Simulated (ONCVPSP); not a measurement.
# An ONCV potential for Ge, from input to tests

Aim: build the potential from the settings below, then test how well it stands in for the atom: other configurations, scattering, ghost states and the plane-wave cutoff that it needs.

The numbers are computed with ONCVPSP 4.0.1.1 (patched build) (PBE, scalar-relativistic, spin-unpolarised reference atom).

### 1 The atom and the settings

Typed settings, in words:

```
element                 : germanium (Ge, Z = 32)
type                    : optimised norm-conserving Vanderbilt (ONCV)
frozen core             : [Ne]
valence charge          : 22
reference configuration : 3s2 3p6 3d10 4s1.75 4p2.25
partial waves           : 3s+4s: rc 1.25 bohr, ncon 4, nbas 8, qcut 7.6 1/bohr, 2 projectors; 3p+4p: rc 1.00 bohr, ncon 4, nbas 8, qcut 14.5 1/bohr, 2 projectors; 3d: rc 0.85 bohr, ncon 4, nbas 9, qcut 21.2 1/bohr, 2 projectors, debl 3.4 Ha
local potential         : polynomial inside 0.60 bohr (lpopt 5, dvloc0 3 Ha)
core correction         : Teter function, parameters optimised by the program
```

An earlier all-electron run gives the scale for the radii.

All-electron outer shells of the reference configuration (PBE, scalar-relativistic, ld1.x):

| shell | level (eV) | outermost node (bohr) | outermost maximum (bohr) |
| --- | --- | --- | --- |
| 2s | -1372.24 | 0.06 | 0.18 |
| 2p | -1199.16 | – | 0.14 |
| 3s | -168.95 | 0.26 | 0.54 |
| 3p | -116.08 | 0.23 | 0.54 |
| 3d | -29.76 | – | 0.50 |
| 4s | -11.98 | 0.77 | 1.73 |
| 4p | -4.07 | 0.82 | 2.19 |

### 2 Generation

The input, Ge.dat:

```
# ATOM AND REFERENCE CONFIGURATION
# atsym  z   nc   nv     iexc    psfile
  Ge 32.00    3    5        4      upf
#
#   n    l    f
    1    0    2.00
    2    0    2.00
    2    1    6.00
    3    0    2.00
    3    1    6.00
    3    2   10.00
    4    0    1.75
    4    1    2.25
#
# PSEUDOPOTENTIAL AND OPTIMIZATION
# lmax
    2
#
#   l,   rc,      ep,       ncon, nbas, qcut
    0    1.25    0.00    4    8    7.60
    1    1.00    0.00    4    8   14.50
    2    0.85    0.00    4    9   21.20
#
# LOCAL POTENTIAL
# lloc, lpopt,  rc(5),   dvloc0
    4    5    0.60    3.00
#
# VANDERBILT-KLEINMAN-BYLANDER PROJECTORs
# l, nproj, debl
    0    2    0.40
    1    2    2.30
    2    2    3.40
#
# MODEL CORE CHARGE
# icmod, fcfact, rcfact
    4    0.50    0.00
#
# LOG DERIVATIVE ANALYSIS
# epsh1, epsh2, depsh
   -8.00    5.00    0.04
#
# OUTPUT GRID
# rlmax, drl
    6.00    0.01
#
# TEST CONFIGURATIONS
# ncnf
    4
# nvcnf
#   n    l    f
    5
    3    0    2.00
    3    1    6.00
    3    2   10.00
    4    0    2.00
    4    1    2.00
#
    5
    3    0    2.00
    3    1    6.00
    3    2   10.00
    4    0    2.00
    4    1    1.00
#
    5
    3    0    2.00
    3    1    6.00
    3    2   10.00
    4    0    2.00
    4    1    0.00
#
    5
    3    0    2.00
    3    1    6.00
    3    2   10.00
    4    0    1.00
    4    1    2.00
#
```

Launch:

```bash
$ oncvpsp.x < Ge.dat > Ge.out
```

Output in Ge.out (without the consistency checks and plot data):

```text
ONCVPSP  (Optimized Norm-Conservinng Vanderbilt PSeudopotential)
scalar-relativistic version 4.0.1.1, modified

#   n    l    f        energy (Ha)
    1    0    2.00    -4.0283287E+02
    2    0    2.00    -5.0428961E+01
    2    1    6.00    -4.4068291E+01
    3    0    2.00    -6.2088912E+00
    3    1    6.00    -4.2658939E+00
    3    2   10.00    -1.0936218E+00
    4    0    1.75    -4.4030782E-01
    4    1    2.25    -1.4974021E-01

Reference configufation results
  iterations    27
  all-electron total energy (Ha)   -2.09876084D+03

Begin loop to  construct optimized pseudo wave functions
and semi-local pseudopoentials for all angular momenta

Calculating optimized projector #   1

 for l=   0

    Fraction of norm inside rc  0.985190
    Optimizing pswf for qcut=   7.61 a_B^-1,  ecut=  28.93 Ha
    Residual kinetic energy error=  1.33D-05 Ha

    Energy error per electron        Cutoff
         Ha          eV             Ha
         0.01000     0.27211       17.61
         0.00100     0.02721       22.22
         0.00010     0.00272       25.94
         0.00001     0.00027       30.71

Calculating optimized projector #   2

 for l=   0

    Fraction of norm inside rc  0.109833
    Optimizing pswf for qcut=   7.61 a_B^-1,  ecut=  28.93 Ha
    Residual kinetic energy error=  9.36D-05 Ha

    Energy error per electron        Cutoff
         Ha          eV             Ha
         0.01000     0.27211       13.48
         0.00100     0.02721       18.00
         0.00010     0.00272       26.07
         0.00001     0.00027      133.94

Calculating optimized projector #   1

 for l=   1

    Fraction of norm inside rc  0.902587
    Optimizing pswf for qcut=  14.49 a_B^-1,  ecut= 104.99 Ha
    Residual kinetic energy error=  4.39D-08 Ha

    Energy error per electron        Cutoff
         Ha          eV             Ha
         0.01000     0.27211       49.74
         0.00100     0.02721       63.23
         0.00010     0.00272       74.96
         0.00001     0.00027       85.46

Calculating optimized projector #   2

 for l=   1

    Fraction of norm inside rc  0.022593
    Optimizing pswf for qcut=  14.49 a_B^-1,  ecut= 104.99 Ha
    Residual kinetic energy error=  6.62D-09 Ha

    Energy error per electron        Cutoff
         Ha          eV             Ha
         0.01000     0.27211       32.57
         0.00100     0.02721       47.33
         0.00010     0.00272       60.59
         0.00001     0.00027       72.02

   Wellstate for l =  2  n =  5
     eigenvalue =   2.3064
     asymptotic potential =   2.8064
     half-point radius =  3.0214

Calculating optimized projector #   1

 for l=   2

    Fraction of norm inside rc  0.697228
    Optimizing pswf for qcut=  21.21 a_B^-1,  ecut= 225.02 Ha
    Residual kinetic energy error=  5.69D-08 Ha

    Energy error per electron        Cutoff
         Ha          eV             Ha
         0.01000     0.27211      131.76
         0.00100     0.02721      157.47
         0.00010     0.00272      178.61
         0.00001     0.00027      195.39

Calculating optimized projector #   2

 for l=   2

    Fraction of norm inside rc  0.041895
    Optimizing pswf for qcut=  21.21 a_B^-1,  ecut= 225.02 Ha
    Residual kinetic energy error=  3.08D-08 Ha

    Energy error per electron        Cutoff
         Ha          eV             Ha
         0.01000     0.27211      110.11
         0.00100     0.02721      142.03
         0.00010     0.00272      167.91
         0.00001     0.00027      188.85

Construct Vanderbilt / Kleinmman-Bylander projectors

B matrix Hermiticity error, ll=   0
   1   2    1.0114E-03

  Orthonormal projector coefficients  2.1350E+01  2.6558E+00

B matrix Hermiticity error, ll=   1
   1   2    4.8718E-04

  Orthonormal projector coefficients  1.2058E+01  1.6974E+00

B matrix Hermiticity error, ll=   2
   1   2   -4.8986E-04

  Orthonormal projector coefficients -1.9217E+01 -4.6141E+00

Model core correction analysis
  based on d2Exc/dn_idn_j

d2excae - all-electron derivatives

   -4.648585D-02   -4.352130D-02   -3.469315D-02   -2.735596D-03
   -1.256944D-03
   -4.352143D-02   -4.229438D-02   -3.429182D-02   -3.156851D-03
   -1.421719D-03
   -3.469346D-02   -3.429199D-02   -3.331812D-02   -5.926278D-03
   -2.661390D-03
   -2.735441D-03   -3.156620D-03   -5.925793D-03   -3.216345D-02
   -2.465917D-02
   -1.256929D-03   -1.421679D-03   -2.661210D-03   -2.465792D-02
   -2.618295D-02

d2excps - pseudofunction derivatives with no core correction

   -5.840941D-02   -4.390870D-02   -3.844253D-02   -4.145810D-03
   -1.442942D-03
   -4.390988D-02   -4.279090D-02   -3.823247D-02   -3.158010D-03
   -1.453581D-03
   -3.844366D-02   -3.823258D-02   -3.585933D-02   -6.076205D-03
   -2.807164D-03
   -4.145782D-03   -3.157772D-03   -6.075723D-03   -3.229704D-02
   -2.466714D-02
   -1.442987D-03   -1.453539D-03   -2.806987D-03   -2.466589D-02
   -2.618477D-02

rms 2nd derivative error    2.915543E-03

rmatch, rhocmatch    0.2952  154.6147

Coarse scan for minimum error
  matrix elements: rms 2nd-derivative errors (mHa)
  column index : amplitude prefactor to rhocmatch
  row index : scale prefactor to rmatch

         1.500  2.000  2.500  3.000  3.500  4.000  4.500  5.000  5.500  6.000

  1.0    1.696  1.658  1.639  1.628  1.623  1.621  1.621  1.622  1.624  1.626
  1.1    1.581  1.537  1.520  1.517  1.521  1.528  1.537  1.545  1.554  1.563
  1.2    1.468  1.429  1.425  1.436  1.454  1.473  1.492  1.510  1.528  1.545
  1.3    1.367  1.344  1.362  1.394  1.429  1.464  1.498  1.530  1.562  1.592
  1.4    1.285  1.293  1.343  1.403  1.464  1.524  1.581  1.636  1.689  1.741
  1.5    1.232  1.288  1.382  1.484  1.583  1.678  1.769  1.857  1.941  2.023
  1.6    1.219  1.345  1.501  1.657  1.805  1.946  2.079  2.207  2.328  2.444
  1.7    1.264  1.479  1.709  1.929  2.135  2.327  2.507  2.678  2.839  2.993
  1.8    1.379  1.696  2.007  2.296  2.562  2.809  3.039  3.254  3.457  3.649
  1.9    1.566  1.990  2.386  2.746  3.074  3.376  3.655  3.916  4.160  4.389

Nelder-Mead iteration
 converged in  17 steps
amplitude prefactor, scale prefactor
    0.5925    2.0955

Optimized Teter model core charge

d2excps - pseudofunction derivatives with core correction

   -4.667392D-02   -4.077036D-02   -3.624465D-02   -3.090371D-03
   -1.294982D-03
   -4.077034D-02   -4.070969D-02   -3.634073D-02   -2.921792D-03
   -1.362817D-03
   -3.624466D-02   -3.634084D-02   -3.400215D-02   -5.925780D-03
   -2.725459D-03
   -3.090261D-03   -2.921547D-03   -5.925295D-03   -3.219964D-02
   -2.465537D-02
   -1.294961D-03   -1.362772D-03   -2.725278D-03   -2.465412D-02
   -2.618060D-02

rms 2nd derivative error    1.126792E-03

Pseudoatom total energy -295.148313

Diagnostic tests using Vanderbilt-Kleinman-Bylander pseudopotentials
  1 or more projectors used as specified by nproj input data

   l    rcore       rmatch      e in        delta e   norm test  slope test

   0   1.2554737   1.2935926  -6.2088912   0.0000106   1.0003143   1.0002697
   0   1.2554737   1.2935926  -0.4403078   0.0000058   1.0000407   1.0000291

   1   1.0001943   1.0305623  -4.2658939   0.0000126   1.0002605   1.0002823
   1   1.0001943   1.0305623  -0.1497402   0.0000158   1.0001367   1.0001084

   2   0.8510183   0.8768570  -1.0936218  -0.0000348   1.0002179   1.0002366
   2   0.8510183   0.8768570   2.3063782  -0.0000368   1.0005515   1.0005515

 Testing for bound ghosts
   n   l    E NL Schr. Eq   E Basis Diag.   E Cutoff

   1   0       -6.208881       -6.208877    168.29
   2   0       -0.440302       -0.380051    168.29

   2   1       -4.265881       -4.265851    303.65
   3   1       -0.149724        0.258996    303.65

   3   2       -1.093657       -1.083663    611.86

 Testing for highly-localized positive-energy ghosts
       l    <radius>/rc     E Basis Diag.   E Cutoff

Test configuration 0

   n   l     f        eae           eps        diff
   1   0  2.0000 -402.83286882
   2   0  2.0000  -50.42896074
   2   1  6.0000  -44.06829062
   3   0  2.0000   -6.20889122   -6.20888065    1.06D-05
   3   1  6.0000   -4.26589390   -4.26588128    1.26D-05
   3   2 10.0000   -1.09362178   -1.09365663   -3.48D-05
   4   0  1.7500   -0.44030782   -0.44030202    5.80D-06
   4   1  2.2500   -0.14974021   -0.14972444    1.58D-05

    Total energies and differences
      AE_ref= -2.09876084D+03  AE_tst= -2.09876084D+03  dif=  0.00D+00
      PS_ref= -2.95148313D+02  PS_tst= -2.95148313D+02  dif= -2.27D-13
      PSP excitation error=  2.27D-13

Test configuration 1

   n   l     f        eae           eps        diff
   1   0  2.0000 -402.81570560
   2   0  2.0000  -50.41248757
   2   1  6.0000  -44.05181077
   3   0  2.0000   -6.19192659   -6.19177000    1.57D-04
   3   1  6.0000   -4.24897334   -4.24892057    5.28D-05
   3   2 10.0000   -1.07715362   -1.07712626    2.74D-05
   4   0  2.0000   -0.43112376   -0.43111156    1.22D-05
   4   1  2.0000   -0.14315416   -0.14313938    1.48D-05

    Total energies and differences
      AE_ref= -2.09876084D+03  AE_tst= -2.09883316D+03  dif= -7.23D-02
      PS_ref= -2.95148313D+02  PS_tst= -2.95220634D+02  dif= -7.23D-02
      PSP excitation error=  7.78D-06

Test configuration 2

   n   l     f        eae           eps        diff
   1   0  2.0000 -403.15060002
   2   0  2.0000  -50.74465659
   2   1  6.0000  -44.38432619
   3   0  2.0000   -6.52362329   -6.52327843    3.45D-04
   3   1  6.0000   -4.58069972   -4.58054268    1.57D-04
   3   2 10.0000   -1.40818962   -1.40814307    4.65D-05
   4   0  2.0000   -0.72980429   -0.72977357    3.07D-05
   4   1  1.0000   -0.41315242   -0.41312384    2.86D-05

    Total energies and differences
      AE_ref= -2.09876084D+03  AE_tst= -2.09855959D+03  dif=  2.01D-01
      PS_ref= -2.95148313D+02  PS_tst= -2.94947049D+02  dif=  2.01D-01
      PSP excitation error= -6.40D-06

Test configuration 3

   n   l     f        eae           eps        diff
   1   0  2.0000 -403.55957955
   2   0  2.0000  -51.14734444
   2   1  6.0000  -44.78776752
   3   0  2.0000   -6.92516083   -6.92454368    6.17D-04
   3   1  6.0000   -4.98220147   -4.98185267    3.49D-04
   3   2 10.0000   -1.80786425   -1.80781420    5.00D-05
   4   0  2.0000   -1.07491036   -1.07484865    6.17D-05

    Total energies and differences
      AE_ref= -2.09876084D+03  AE_tst= -2.09799220D+03  dif=  7.69D-01
      PS_ref= -2.95148313D+02  PS_tst= -2.94379629D+02  dif=  7.69D-01
      PSP excitation error= -4.40D-05

Test configuration 4

   n   l     f        eae           eps        diff
   1   0  2.0000 -403.21702464
   2   0  2.0000  -50.80837881
   2   1  6.0000  -44.44803262
   3   0  2.0000   -6.58942677   -6.58979221   -3.65D-04
   3   1  6.0000   -4.64628796   -4.64634293   -5.50D-05
   3   2 10.0000   -1.47187159   -1.47212103   -2.49D-04
   4   0  1.0000   -0.76580823   -0.76581726   -9.04D-06
   4   1  2.0000   -0.44188817   -0.44185858    2.96D-05

    Total energies and differences
      AE_ref= -2.09876084D+03  AE_tst= -2.09823926D+03  dif=  5.22D-01
      PS_ref= -2.95148313D+02  PS_tst= -2.94626680D+02  dif=  5.22D-01
      PSP excitation error= -4.76D-05
```

It took 8.5 s on 1 thread of Neoverse-V1, shared host.

Partial waves on a coarse radial grid (AE all-electron, PS pseudo):

```csv
r (bohr),3s AE,3s PS,3p AE,3p PS
0.062,-0.0202,0.2522,-0.5220,0.0498
0.125,-0.7231,0.4969,-0.6972,0.1929
0.188,-0.6015,0.7192,-0.3531,0.4038
0.250,-0.0647,0.9071,0.1637,0.6432
0.312,0.5154,1.0577,0.6423,0.8776
0.375,0.9764,1.1688,1.0034,1.0795
0.438,1.2638,1.2360,1.2249,1.2234
0.500,1.3949,1.2607,1.3262,1.3001
0.562,1.4132,1.2480,1.3410,1.3155
0.625,1.3544,1.2021,1.2958,1.2789
0.688,1.2496,1.1296,1.2130,1.2042
0.750,1.1243,1.0397,1.1118,1.1079
0.812,0.9921,0.9383,1.0025,1.0011
0.875,0.8605,0.8301,0.8910,0.8905
0.938,0.7375,0.7224,0.7839,0.7837
1.000,0.6279,0.6214,0.6858,0.6857
1.062,0.5307,0.5284,0.5963,0.5961
1.125,0.4445,0.4439,0.5146,0.5144
1.188,0.3703,0.3702,0.4421,0.4420
1.250,0.3082,0.3081,0.3794,0.3793
1.312,0.2555,0.2555,0.3247,0.3246
1.375,0.2106,0.2105,0.2764,0.2763
1.438,0.1731,0.1731,0.2348,0.2348
1.500,0.1424,0.1424,0.1997,0.1996
1.562,0.1170,0.1169,0.1695,0.1694
1.625,0.0956,0.0955,0.1433,0.1432
```

Densities times 4π (e/bohr³); a dash where the program caps the true core:

```csv
r (bohr),pseudo valence,true core,model core
0.062,40.47,–,88.74
0.188,90.13,–,68.23
0.312,154.2,112.4,40.13
0.438,139.7,8.989,17.17
0.562,87.5,0.6955,5.149
0.688,47.61,0.05101,0.9033
0.812,25.09,0.003904,0.0641
0.938,12.97,0.0002881,0.0001023
1.062,6.995,2.279e-05,0.001701
1.188,3.979,1.759e-06,0.0001069
1.312,2.48,1e-07,6.892e-05
1.438,1.669,0,4.142e-05
1.562,1.215,0,6.064e-07
```

### 3 The configuration tests of the same run

Energies count from the reference configuration 3s2 3p6 3d10 4s1.75 4p2.25; the error is all-electron less pseudo.

| valence configuration | charge | ΔE all-electron (eV) | error AE − PS (meV) |
| --- | --- | --- | --- |
| 3s2 3p6 3d10 4s2 4p2 | 0 | -1.968 | +0.2 |
| 3s2 3p6 3d10 4s2 4p1 | +1 | 5.476 | -0.2 |
| 3s2 3p6 3d10 4s2 4p0 | +2 | 20.916 | -1.2 |
| 3s2 3p6 3d10 4s1 4p2 | +1 | 14.193 | -1.3 |

### 4 Does it scatter like the atom?

Taken from the files of the generation run. The phase is arctan(r·R′/R) of the radial function R, unwrapped, with energies in Ha. A pole is an energy at which the radial function vanishes at the test radius. The pseudo phase is shifted by a multiple of π to meet the all-electron one at the reference energy. Levels narrower than the energy grid can be missing from the poles. The last column is the largest difference on the grid between −0.5 and +0.5 Ha.

| channel | radius (bohr) | reference (Ha) | poles AE | poles PS | window around the reference with phases within 0.05 rad (Ha) | largest difference near zero (rad) |
| --- | --- | --- | --- | --- | --- | --- |
| s | 1.27 | -0.44 | -5.95 | -5.95 | the whole range | 0.000 |
| p | 1.01 | -0.15 | -2.85 | -2.85 | the whole range | 0.000 |
| d | 0.86 | -1.09 | 1.73 | 1.73 | the whole range | 0.000 |

Phases (rad) along the scan:

```csv
E (Ha),s AE,s PS,d AE,d PS
-7.96,1.195,1.194,1.095,1.095
-7.24,1.045,1.045,1.048,1.048
-6.52,-0.471,-0.471,0.986,0.986
-5.80,-1.631,-1.631,0.901,0.901
-5.08,-1.775,-1.775,0.780,0.780
-4.36,-1.852,-1.852,0.593,0.593
-3.64,-1.921,-1.922,0.298,0.298
-2.92,-2.002,-2.002,-0.136,-0.136
-2.20,-2.110,-2.110,-0.609,-0.609
-1.48,-2.277,-2.277,-0.968,-0.968
-0.76,-2.561,-2.561,-1.199,-1.199
-0.04,-3.040,-3.040,-1.351,-1.351
0.68,-3.613,-3.614,-1.458,-1.458
1.40,-4.019,-4.021,-1.539,-1.539
2.12,-4.251,-4.254,-1.606,-1.606
2.84,-4.389,-4.393,-1.665,-1.665
3.56,-4.480,-4.484,-1.721,-1.721
4.28,-4.543,-4.549,-1.777,-1.777
5.00,-4.591,-4.599,-1.837,-1.837
```

### 5 Convergence and ghost test

From the same output: the cutoffs (Ha) at which the residual kinetic energy of the hardest occupied pseudo-wave falls to 1 and 0.1 mHa per electron are 157 Ha and 179 Ha.

The program's own ghost test: no bound ghost flagged; no localised positive-energy state flagged.

Cutoff (Ha) at which the first wave of each channel reaches a given error (Ha per electron):

```csv
error,s,p,d
1.0e-02,17.6,49.7,131.8
3.2e-03,20.0,56.7,146.0
1.0e-03,22.2,63.2,157.5
3.2e-04,24.3,69.4,168.6
1.0e-04,25.9,75.0,178.6
3.2e-05,27.6,80.5,187.5
1.0e-05,30.7,85.5,195.4
```

### 6 Summary of results

```
                                                quantity                               value
  cutoffs for 1 and 0.1 mHa per electron, occupied waves                   157 Ha and 179 Ha
                                            bound ghosts                          none found
                                          GHOST(+) flags                  none at low energy
                            largest test error (AE − PS)  -1.3 meV, for 3s2 3p6 3d10 4s1 4p2
largest phase difference near zero energy, channels read                           0.000 rad
 rms error of d²Exc/dn², without and with the model core                   2.92 and 1.13 mHa
```

In words: By total energies transferability is very good: the largest error is 1.3 meV on 14.2 eV, for 3s2 3p6 3d10 4s1 4p2. The potential is very hard: the looser tolerance needs 157 Ha. At the looser tolerance the 3d wave is the slowest; 3p needs 63 Ha. It is free of bound ghosts as far as tested. Near zero energy the phases of the channels with partial waves agree within 0.001 rad. These are tests on the free atom; a crystal test is still owed.
